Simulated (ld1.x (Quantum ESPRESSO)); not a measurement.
**Pseudopotential generation for francium: TM, LDA (PW92)**

Aim: build the potential from the settings below, then test how well it stands in for the atom: other configurations, scattering, ghost states and the plane-wave cutoff that it needs.

The numbers are computed with ld1.x (Quantum ESPRESSO) 7.5 (LDA (PW92), scalar-relativistic, spin-unpolarised reference atom).

## (1) The design

Typed settings, in words:

```
element                 : francium (Fr, Z = 87)
type                    : norm-conserving Troullier–Martins (Kleinman–Bylander form)
frozen core             : [Rn]
valence charge          : 1
reference configuration : 6d0 7s1 7p0
partial waves           : 7s (bound): rc 3.80 bohr; 6d (bound, empty): rc 4.20 bohr; 7p (bound, empty): rc 3.95 bohr
local potential         : the p channel
core correction         : a·sin(br)/r model core, default radius (core density twice the valence density)
```

The nodes and maxima of the atom's own shells, from an earlier all-electron run, set the scale for the radii.

All-electron outer shells of the reference configuration (LDA (PW92), scalar-relativistic, ld1.x):

```json
{"shell": "6s", "level (eV)": "-28.70", "outermost node (bohr)": "0.88", "outermost maximum (bohr)": "1.58"}
{"shell": "6p", "level (eV)": "-12.34", "outermost node (bohr)": "1.01", "outermost maximum (bohr)": "1.93"}
{"shell": "7s", "level (eV)": "-2.33", "outermost node (bohr)": "2.12", "outermost maximum (bohr)": "4.52"}
{"shell": "7p", "level (eV)": "-0.65", "outermost node (bohr)": "2.80", "outermost maximum (bohr)": "6.83"}
{"shell": "6d", "level (eV)": "-0.31", "outermost node (bohr)": "1.29", "outermost maximum (bohr)": "4.36"}
```

## (2) The generation run

Fr.in

```
 &input
   title='Fr', zed=87., rel=1, dft='PW', iswitch=3,
   config='[Rn] 6d0 7s1 7p0',
   nld=3, rlderiv=4.55, eminld=-2.0, emaxld=5.0, deld=0.02
 /
 &inputp
   pseudotype=2, tm=.true., lloc=1,
   nlcc=.true.,
   file_pseudopw='Fr.UPF', file_wfcaegen='ae.wfc', file_wfcncgen='nc.wfc', file_beta='beta', file_chi='chi'
 /
3
7S  1  0   1.00   0.00  3.80  3.80  0.0
6D  3  2   0.00   0.00  4.20  4.20  0.0
7P  2  1   0.00   0.00  3.95  3.95  0.0
 &test
   configts(1)='6d0 7s1 7p0'
 /
```

Launch:

```
ld1.x < Fr.in > Fr.out
```

The output, Fr.out (without the banner and most projector matrices):

```text
     Program LD1 v.7.5
     --------------------------- All-electron run ----------------------------

     Fr
     scalar relativistic calculation

     atomic number is 87.00
     dft =PW   lsd =0 sic =0 latt =0  beta=0.20 tr2=1.0E-14
     Exchange-correlation= PW
                           (   1   4   0   0   0   0   0)
     mesh =1287 r(mesh) = 100.39294 a.u. xmin = -7.00 dx = 0.01250
     1 Ry =  13.60569312 eV, c = 137.03599908

     n l     nl                  e(Ry)          e(Ha)          e(eV)
     1 0     1S 1( 2.00)     -7448.5818     -3724.2909   -101343.1186
     2 0     2S 1( 2.00)     -1362.7157      -681.3578    -18540.6910
     2 1     2P 1( 6.00)     -1151.8497      -575.9249    -15671.7142
     3 0     3S 1( 2.00)      -336.1145      -168.0573     -4573.0709
     3 1     3P 1( 6.00)      -276.7215      -138.3608     -3764.9879
     4 0     4S 1( 2.00)       -81.2560       -40.6280     -1105.5436
     4 1     4P 1( 6.00)       -61.8211       -30.9106      -841.1194
     3 2     3D 1(10.00)      -220.7824      -110.3912     -3003.8977
     5 0     5S 1( 2.00)       -16.3113        -8.1557      -221.9266
     5 1     5P 1( 6.00)       -10.5519        -5.2760      -143.5660
     4 2     4D 1(10.00)       -40.8027       -20.4014      -555.1496
     6 0     6S 1( 2.00)        -2.1093        -1.0547       -28.6985
     5 2     5D 1(10.00)        -4.2410        -2.1205       -57.7022
     4 3     4F 1(14.00)       -17.9698        -8.9849      -244.4919
     6 1     6P 1( 6.00)        -0.9069        -0.4535       -12.3393
     6 2     6D 1( 0.00)        -0.0229        -0.0115        -0.3116
     7 0     7S 1( 1.00)        -0.1715        -0.0858        -2.3338
     7 1     7P 1( 0.00)        -0.0478        -0.0239        -0.6510

     final scf error:  2.9E-15 reached in  26 iterations

     Etot =  -48492.183785 Ry,  -24246.091892 Ha, -659769.771441 eV

     Ekin =   55862.108186 Ry,   27931.054093 Ha,  760042.701182 eV
     Encl = -121872.727039 Ry,  -60936.363519 Ha,-1658162.924153 eV
     Eh   =   18349.330769 Ry,    9174.665384 Ha,  249655.363451 eV
     Exc  =    -830.895701 Ry,    -415.447850 Ha,  -11304.911921 eV

     normalization and overlap integrals

     s(1S/1S) =  1.000000  <r> =   0.0148  <r2> =    0.0003  r(max) =   0.0090
     s(2S/2S) =  1.000000  <r> =   0.0622  <r2> =    0.0046  r(max) =   0.0528
     s(2P/2P) =  1.000000  <r> =   0.0572  <r2> =    0.0040  r(max) =   0.0443
     s(3S/3S) =  1.000000  <r> =   0.1605  <r2> =    0.0295  r(max) =   0.1491
     s(3P/3P) =  1.000000  <r> =   0.1636  <r2> =    0.0311  r(max) =   0.1491
     s(4S/4S) =  1.000000  <r> =   0.3503  <r2> =    0.1384  r(max) =   0.3317
     s(4P/4P) =  1.000000  <r> =   0.3754  <r2> =    0.1600  r(max) =   0.3531
     s(3D/3D) =  1.000000  <r> =   0.1484  <r2> =    0.0258  r(max) =   0.1220
     s(5S/5S) =  1.000000  <r> =   0.7491  <r2> =    0.6277  r(max) =   0.7023
     s(5P/5P) =  1.000000  <r> =   0.8474  <r2> =    0.8070  r(max) =   0.7859
     s(4D/4D) =  1.000000  <r> =   0.3916  <r2> =    0.1766  r(max) =   0.3576
     s(6S/6S) =  1.000000  <r> =   1.7576  <r2> =    3.4661  r(max) =   1.5826
     s(5D/5D) =  1.000000  <r> =   1.0348  <r2> =    1.2230  r(max) =   0.9131
     s(4F/4F) =  1.000000  <r> =   0.3972  <r2> =    0.1864  r(max) =   0.3156
     s(6P/6P) =  1.000000  <r> =   2.2600  <r2> =    5.8089  r(max) =   1.9330
     s(6D/6D) =  1.000000  <r> =   6.5870  <r2> =   54.9949  r(max) =   4.3562
     s(7S/7S) =  1.000000  <r> =   5.3855  <r2> =   33.0139  r(max) =   4.5226
     s(7P/7P) =  1.000000  <r> =   8.1979  <r2> =   76.9544  r(max) =   6.8318

     ------------------------ End of All-electron run ------------------------

     --------------------- Generating NC pseudopotential ---------------------

      Generating local pot.: lloc=1, matching radius rcloc =   3.9500

      Computing core charge for nlcc:

       r > 3.89 : true rho core
       r < 3.89 : rho core = a sin(br)/r    a=   0.29  b=   0.71

      Integrated core pseudo-charge :   1.92

      Wfc   7S  rcut= 3.797  Using Troullier-Martins method

      Wfc   6D  rcut= 4.196  Using Troullier-Martins method

     ------------------- End of pseudopotential generation -------------------

     [... the all-electron block is printed once more ...]


     Computing logarithmic derivative in   4.55107
     Computing logarithmic derivative in   4.55107
     Computing the partial wave expansion
     R is outside the sphere for l=    0 j= 0.00
       no projector for channel:   1
     R is outside the sphere for l=    2 j= 0.00

     ---------------------- Testing the pseudopotential ----------------------

     Fr
     scalar relativistic calculation

     atomic number is 87.00   valence charge is  1.00
     dft =PW   lsd =0 sic =0 latt =0  beta=0.20 tr2=1.0E-14
     mesh =1287 r(mesh) = 100.39294 xmin = -7.00 dx = 0.01250

     n l     nl             e AE (Ry)        e PS (Ry)    De AE-PS (Ry)
     3 2     6D   1( 0.00)       -0.02290       -0.02290       -0.00000
     1 0     7S   1( 1.00)       -0.17153       -0.17153       -0.00000
     2 1     7P   1( 0.00)       -0.04785       -0.04796        0.00011

     eps = 5.3E-17  iter =  3

     Etot =  -48492.183785 Ry,  -24246.091892 Ha, -659769.771441 eV
     Etotps =    -0.971511 Ry,      -0.485755 Ha,     -13.218078 eV

     Ekin =       0.094499 Ry,       0.047249 Ha,       1.285719 eV
     Encl =      -0.109582 Ry,      -0.054791 Ha,      -1.490939 eV
     Ehrt =       0.167288 Ry,       0.083644 Ha,       2.276072 eV
     Ecxc =      -0.896121 Ry,      -0.448060 Ha,     -12.192345 eV
     (Ecc =      -0.660918 Ry,      -0.330459 Ha,      -8.992249 eV)
     Epseu=      -0.227595 Ry,      -0.113797 Ha,      -3.096585 eV

     ---------------------- End of pseudopotential test ----------------------
```

Wall time 1.4 s (1 thread of Neoverse-V2, shared host). (Generation and the later configuration tests together.)

All-electron and pseudo partial waves u(r) = r·R(r), from the program's wave files:

```csv
r (bohr),7p AE,7p PS
0.210,-0.0239,0.0105
0.420,-0.0040,0.0385
0.630,0.0850,0.0747
0.840,0.0562,0.1073
1.050,-0.0227,0.1271
1.260,-0.0939,0.1307
1.470,-0.1378,0.1210
1.680,-0.1537,0.1047
1.890,-0.1473,0.0879
2.100,-0.1252,0.0744
2.310,-0.0930,0.0659
2.520,-0.0550,0.0628
2.730,-0.0143,0.0655
2.940,0.0271,0.0745
3.150,0.0677,0.0907
3.360,0.1065,0.1146
3.570,0.1430,0.1446
3.780,0.1769,0.1770
3.990,0.2081,0.2081
4.200,0.2365,0.2365
4.410,0.2621,0.2621
4.620,0.2849,0.2849
4.830,0.3052,0.3052
5.040,0.3229,0.3229
5.250,0.3382,0.3382
5.460,0.3512,0.3512
```

## (3) Testing the new file in other configurations

Fr.test.in

```
 &input
   title='Fr', zed=87., rel=1, dft='PW', iswitch=2,
   config='[Rn] 6d0 7s1 7p0'
 /
 &test
   file_pseudo='Fr.UPF', nconf=7,
   configts(1)='6d0 7s1 7p0',
   configts(2)='6d0 7s0.5 7p0',
   configts(3)='6d0 7s0 7p1',
   configts(4)='6d1 7s0 7p0',
   configts(5)='6d0.5 7s0.5 7p0',
   configts(6)='6d0 7s1 7p0', lsdts(6)=1,
   configts(7)='6d0 7s0.5 7p0', lsdts(7)=1
 /
```

Launch:

```
ld1.x < Fr.test.in > Fr.test.out
```

Fr.test.out, the pseudopotential blocks:

```text
     ---------------------- Testing the pseudopotential ----------------------

     Fr
     scalar relativistic calculation

     atomic number is 87.00   valence charge is  1.00
     dft =PW   lsd =0 sic =0 latt =0  beta=0.20 tr2=1.0E-14
     mesh =1287 r(mesh) = 100.39294 xmin = -7.00 dx = 0.01250

     n l     nl             e AE (Ry)        e PS (Ry)    De AE-PS (Ry)
     3 2     6D   1( 0.00)       -0.02290       -0.02290       -0.00000
     1 0     7S   1( 1.00)       -0.17153       -0.17153       -0.00000
     2 1     7P   1( 0.00)       -0.04785       -0.04796        0.00011

     eps = 8.8E-15  iter =  2

     Etot =  -48492.183785 Ry,  -24246.091892 Ha, -659769.771441 eV
     Etotps =    -0.971511 Ry,      -0.485755 Ha,     -13.218075 eV

     Ekin =       0.094499 Ry,       0.047249 Ha,       1.285722 eV
     Encl =      -0.109582 Ry,      -0.054791 Ha,      -1.490939 eV
     Ehrt =       0.167288 Ry,       0.083644 Ha,       2.276072 eV
     Ecxc =      -0.896121 Ry,      -0.448060 Ha,     -12.192345 eV
     (Ecc =      -0.660918 Ry,      -0.330459 Ha,      -8.992249 eV)
     Epseu=      -0.227595 Ry,      -0.113797 Ha,      -3.096585 eV

     ---------------------- End of pseudopotential test ----------------------

     ---------------------- Testing the pseudopotential ----------------------

     Fr
     scalar relativistic calculation

     atomic number is 87.00   valence charge is  1.00
     dft =PW   lsd =0 sic =0 latt =0  beta=0.20 tr2=1.0E-14
     mesh =1287 r(mesh) = 100.39294 xmin = -7.00 dx = 0.01250

     n l     nl             e AE (Ry)        e PS (Ry)    De AE-PS (Ry)
     3 2     6D   1( 0.00)       -0.15713       -0.15893        0.00180
     1 0     7S   1( 0.50)       -0.30806       -0.30991        0.00185
     2 1     7P   1( 0.00)       -0.15145       -0.15702        0.00557  !

     eps = 1.1E-15  iter =  4

     Etot =  -48492.064265 Ry,  -24246.032133 Ha, -659768.145297 eV
     Etotps =    -0.851625 Ry,      -0.425813 Ha,     -11.586952 eV
     dEtot_ae =       0.119519 Ry
     dEtot_ps =       0.119885 Ry,   Delta E=      -0.000366 Ry

     Ekin =       0.057621 Ry,       0.028811 Ha,       0.783977 eV
     Encl =      -0.028689 Ry,      -0.014344 Ha,      -0.390328 eV
     Ehrt =       0.045252 Ry,       0.022626 Ha,       0.615685 eV
     Ecxc =      -0.782611 Ry,      -0.391306 Ha,     -10.647971 eV
     (Ecc =      -0.660918 Ry,      -0.330459 Ha,      -8.992249 eV)
     Epseu=      -0.143199 Ry,      -0.071599 Ha,      -1.948316 eV

     ---------------------- End of pseudopotential test ----------------------

     ---------------------- Testing the pseudopotential ----------------------

     Fr
     scalar relativistic calculation

     atomic number is 87.00   valence charge is  1.00
     dft =PW   lsd =0 sic =0 latt =0  beta=0.20 tr2=1.0E-14
     mesh =1287 r(mesh) = 100.39294 xmin = -7.00 dx = 0.01250

     n l     nl             e AE (Ry)        e PS (Ry)    De AE-PS (Ry)
     3 2     6D   1( 0.00)       -0.08249       -0.07740       -0.00509  !
     1 0     7S   1( 0.00)       -0.22812       -0.22386       -0.00426
     2 1     7P   1( 1.00)       -0.09557       -0.09396       -0.00161

     eps = 4.7E-15  iter = 13

     Etot =  -48492.056758 Ry,  -24246.028379 Ha, -659768.043159 eV
     Etotps =    -0.845119 Ry,      -0.422560 Ha,     -11.498435 eV
     dEtot_ae =       0.127026 Ry
     dEtot_ps =       0.126391 Ry,   Delta E=       0.000635 Ry

     Ekin =       0.253593 Ry,       0.126796 Ha,       3.450304 eV
     Encl =      -0.399362 Ry,      -0.199681 Ha,      -5.433596 eV
     Ehrt =       0.117522 Ry,       0.058761 Ha,       1.598962 eV
     Ecxc =      -0.816872 Ry,      -0.408436 Ha,     -11.114106 eV
     (Ecc =      -0.660918 Ry,      -0.330459 Ha,      -8.992249 eV)

     ---------------------- End of pseudopotential test ----------------------

     ---------------------- Testing the pseudopotential ----------------------

     Fr
     scalar relativistic calculation

     atomic number is 87.00   valence charge is  1.00
     dft =PW   lsd =0 sic =0 latt =0  beta=0.20 tr2=1.0E-14
     mesh =1287 r(mesh) = 100.39294 xmin = -7.00 dx = 0.01250

     n l     nl             e AE (Ry)        e PS (Ry)    De AE-PS (Ry)
     3 2     6D   1( 1.00)       -0.04814       -0.04822        0.00008
     1 0     7S   1( 0.00)       -0.19331       -0.19349        0.00018
     2 1     7P   1( 0.00)       -0.07209       -0.07200       -0.00009

     eps = 1.6E-15  iter =  7

     Etot =  -48492.037404 Ry,  -24246.018702 Ha, -659767.779821 eV
     Etotps =    -0.824964 Ry,      -0.412482 Ha,     -11.224206 eV
     dEtot_ae =       0.146381 Ry
     dEtot_ps =       0.146547 Ry,   Delta E=      -0.000165 Ry

     Ekin =       0.365951 Ry,       0.182975 Ha,       4.979012 eV
     Encl =      -0.011184 Ry,      -0.005592 Ha,      -0.152165 eV
     Ehrt =       0.137920 Ry,       0.068960 Ha,       1.876502 eV
     Ecxc =      -0.867672 Ry,      -0.433836 Ha,     -11.805276 eV
     (Ecc =      -0.660918 Ry,      -0.330459 Ha,      -8.992249 eV)
     Epseu=      -0.449979 Ry,      -0.224990 Ha,      -6.122279 eV

     ---------------------- End of pseudopotential test ----------------------

     ---------------------- Testing the pseudopotential ----------------------

     Fr
     scalar relativistic calculation

     atomic number is 87.00   valence charge is  1.00
     dft =PW   lsd =0 sic =0 latt =0  beta=0.20 tr2=1.0E-14
     mesh =1287 r(mesh) = 100.39294 xmin = -7.00 dx = 0.01250

     n l     nl             e AE (Ry)        e PS (Ry)    De AE-PS (Ry)
     3 2     6D   1( 0.50)       -0.03743       -0.03752        0.00009
     1 0     7S   1( 0.50)       -0.18379       -0.18392        0.00013
     2 1     7P   1( 0.00)       -0.06221       -0.06229        0.00008

     eps = 4.7E-16  iter =  7

     Etot =  -48492.110203 Ry,  -24246.055102 Ha, -659768.770315 eV
     Etotps =    -0.897875 Ry,      -0.448937 Ha,     -12.216205 eV
     dEtot_ae =       0.073581 Ry
     dEtot_ps =       0.073636 Ry,   Delta E=      -0.000055 Ry

     Ekin =       0.225537 Ry,       0.112769 Ha,       3.068588 eV
     Encl =      -0.062438 Ry,      -0.031219 Ha,      -0.849511 eV
     Ehrt =       0.150755 Ry,       0.075378 Ha,       2.051128 eV
     Ecxc =      -0.879221 Ry,      -0.439611 Ha,     -11.962413 eV
     (Ecc =      -0.660918 Ry,      -0.330459 Ha,      -8.992249 eV)
     Epseu=      -0.332508 Ry,      -0.166254 Ha,      -4.523997 eV

     ---------------------- End of pseudopotential test ----------------------

     ---------------------- Testing the pseudopotential ----------------------

     Fr
     scalar relativistic calculation

     atomic number is 87.00   valence charge is  1.00
     dft =PW   lsd =1 sic =0 latt =0  beta=0.20 tr2=1.0E-14
     mesh =1287 r(mesh) = 100.39294 xmin = -7.00 dx = 0.01250

     n l     nl             e AE (Ry)        e PS (Ry)    De AE-PS (Ry)
     3 2     6D   1( 0.00)       -0.03134       -0.03172        0.00039
     1 0     7S   1( 1.00)       -0.18350       -0.18366        0.00016
     2 1     7P   1( 0.00)       -0.05450       -0.05450       -0.00000
     3 2     6D   2( 0.00)       -0.00656       -0.00614       -0.00042
     1 0     7S   2( 0.00)       -0.14986       -0.14966       -0.00020
     2 1     7P   2( 0.00)       -0.03293       -0.03314        0.00021

     eps = 8.7E-15  iter =  4

     Etot =  -48492.191861 Ry,  -24246.095931 Ha, -659769.881324 eV
     Etotps =    -0.979698 Ry,      -0.489849 Ha,     -13.329471 eV
     dEtot_ae =      -0.008076 Ry
     dEtot_ps =      -0.008187 Ry,   Delta E=       0.000111 Ry

     Ekin =       0.097622 Ry,       0.048811 Ha,       1.328213 eV
     Encl =      -0.108758 Ry,      -0.054379 Ha,      -1.479727 eV
     Ehrt =       0.169112 Ry,       0.084556 Ha,       2.300890 eV
     Ecxc =      -0.907099 Ry,      -0.453549 Ha,     -12.341708 eV
     (Ecc =      -0.660918 Ry,      -0.330459 Ha,      -8.992249 eV)
     Epseu=      -0.230575 Ry,      -0.115288 Ha,      -3.137138 eV

     ---------------------- End of pseudopotential test ----------------------

     ---------------------- Testing the pseudopotential ----------------------

     Fr
     scalar relativistic calculation

     atomic number is 87.00   valence charge is  1.00
     dft =PW   lsd =1 sic =0 latt =0  beta=0.20 tr2=1.0E-14
     mesh =1287 r(mesh) = 100.39294 xmin = -7.00 dx = 0.01250

     n l     nl             e AE (Ry)        e PS (Ry)    De AE-PS (Ry)
     3 2     6D   1( 0.00)       -0.16441       -0.16675        0.00234
     1 0     7S   1( 0.50)       -0.31703       -0.31903        0.00200
     2 1     7P   1( 0.00)       -0.15760       -0.16255        0.00495
     3 2     6D   2( 0.00)       -0.14641       -0.14782        0.00141
     1 0     7S   2( 0.00)       -0.29509       -0.29700        0.00192
     2 1     7P   2( 0.00)       -0.14110       -0.14806        0.00696  !

     eps = 3.0E-15  iter =  4

     Etot =  -48492.066960 Ry,  -24246.033480 Ha, -659768.181956 eV
     Etotps =    -0.854333 Ry,      -0.427167 Ha,     -11.623794 eV
     dEtot_ae =       0.116825 Ry
     dEtot_ps =       0.117178 Ry,   Delta E=      -0.000353 Ry

     Ekin =       0.058453 Ry,       0.029226 Ha,       0.795289 eV
     Encl =      -0.028697 Ry,      -0.014349 Ha,      -0.390445 eV
     Ehrt =       0.045444 Ry,       0.022722 Ha,       0.618296 eV
     Ecxc =      -0.785869 Ry,      -0.392934 Ha,     -10.692292 eV
     (Ecc =      -0.660918 Ry,      -0.330459 Ha,      -8.992249 eV)
     Epseu=      -0.143664 Ry,      -0.071832 Ha,      -1.954642 eV

     ---------------------- End of pseudopotential test ----------------------
```

Excitation and ionisation energies from 6d0 7s1 7p0, with the error of the potential. Spin-polarised rows fill open shells by Hund's rule and count from the unpolarised reference.

```csv
valence configuration,charge,ΔE all-electron (eV),error AE − PS (meV)
6d0 7s0.5 7p0,+0.5,1.626,-5.0
6d0 7s0 7p1,0,1.728,+8.6
6d1 7s0 7p0,0,1.992,-2.2
6d0.5 7s0.5 7p0,0,1.001,-0.7
6d0 7s1 7p0 (spin-polarised),0,-0.110,+1.5
6d0 7s0.5 7p0 (spin-polarised),+0.5,1.589,-4.8
```

## (4) Logarithmic derivatives

Taken from the files of the generation run. The phase is arctan(r·u′/u) with u = r·R, unwrapped, with energies in Ry. A pole is an energy at which the radial function vanishes at the test radius. The pseudo phase is shifted by a multiple of π to meet the all-electron one at the reference energy. Levels narrower than the energy grid can be missing from the poles. The last column is the largest difference on the grid between −1 and +1 Ry.

```tsv
channel	radius (bohr)	reference (Ry)	poles AE	poles PS	window around the reference with phases within 0.05 rad (Ry)	largest difference near zero (rad)
s	4.55	-0.17	0.65, 3.84	0.66, 3.05	below 1.8	0.003
p	4.55	-0.05	-0.86, 1.43, 4.88	0.10, 2.39, 4.86	-0.5 to 0.0	2.758
d	4.55	-0.02	0.42, 2.78	0.47, 3.30	below 0.7	0.085
```

Phases (rad) along the scan:

```csv
E (Ry),p AE,p PS,d AE,d PS
-2.00,1.401,-1.733,1.413,1.414
-1.52,1.364,-1.757,1.388,1.390
-1.04,1.182,-1.795,1.346,1.349
-0.56,-1.807,-1.863,1.248,1.253
-0.08,-2.047,-2.049,0.451,0.453
0.40,-3.703,-5.719,-1.556,-1.531
0.88,-4.547,-7.306,-1.803,-1.718
1.36,-4.699,-7.666,-2.776,-1.924
1.84,-4.786,-7.781,-4.452,-3.117
2.32,-4.898,-7.846,-4.638,-4.419
2.80,-5.342,-7.904,-4.715,-4.615
3.28,-7.445,-8.004,-4.777,-4.709
3.76,-7.718,-9.653,-4.864,-4.830
4.24,-7.797,-10.890,-5.167,-6.834
4.72,-7.842,-10.980,-7.372,-7.721
```

## (5) Cutoff and ghost test in a Bessel basis

This step uses the generator's waves and projectors in a separate script. Basis: spherical Bessel functions vanishing at 20 bohr, q² up to the cutoff; potential fixed at the reference.

All-electron valence levels (Ry): 7s -0.1715, 6d -0.0229, 7p -0.0478. The lowest levels of each channel (Ry) by cutoff; the last column sums, over occupied levels, occupation times the distance from the level at 400 Ry. A positive value at high cutoff is not a bound level.

```csv
cutoff (Ry),s #1,s #2,d #1,p #1,f #1,Σ f·Δε (mRy)
6,-2.8391,-0.1713,-0.0221,-0.0452,0.0815,0.2
8,-3.0218,-0.1714,-0.0224,-0.0455,0.0815,0.2
10,-3.0825,-0.1715,-0.0224,-0.0456,0.0815,0.1
400,-3.1274,-0.1715,-0.0224,-0.0472,0.0815,0.0
```

The sum stays within 10 mRy from 6 Ry or less and within 1 mRy from 6 Ry or less. The sum leaves out empty levels, which can need more. Ghost test: ghost state, bound below the all-electron valence or empty levels of the same l: s at -42.6 eV.

## (6) Summary of results

| quantity | value |
| --- | --- |
| cutoffs for 10 and 1 mRy, occupied levels | 6 Ry or less and 6 Ry or less |
| bound ghosts | s at -42.55 eV |
| largest test error (AE − PS), unpolarised tests | +8.6 meV, for 6d0 7s0 7p1 |
| largest phase difference near zero energy, channels read | 2.758 rad |

What this shows: It has a bound ghost (s), a state that the atom doesn't have, and that rules the file out. The worst unpolarised test, 6d0 7s0 7p1, is off by 8.6 meV on 1.7 eV; by total energies transferability rates as good. Atomic tests can pass in spite of a ghost, since they solve only for the levels asked. By its cutoff, 6 Ry or less for the looser tolerance, it is soft on the atom at that tolerance. Of the channels read, p scatters worst near zero energy, by up to 2.76 rad. The pseudo curves have a pole with no partner nearby in the atom's: p at 0.10 Ry. At positive energy that is a spurious or a displaced resonance. All of this concerns the isolated atom, not yet a solid.
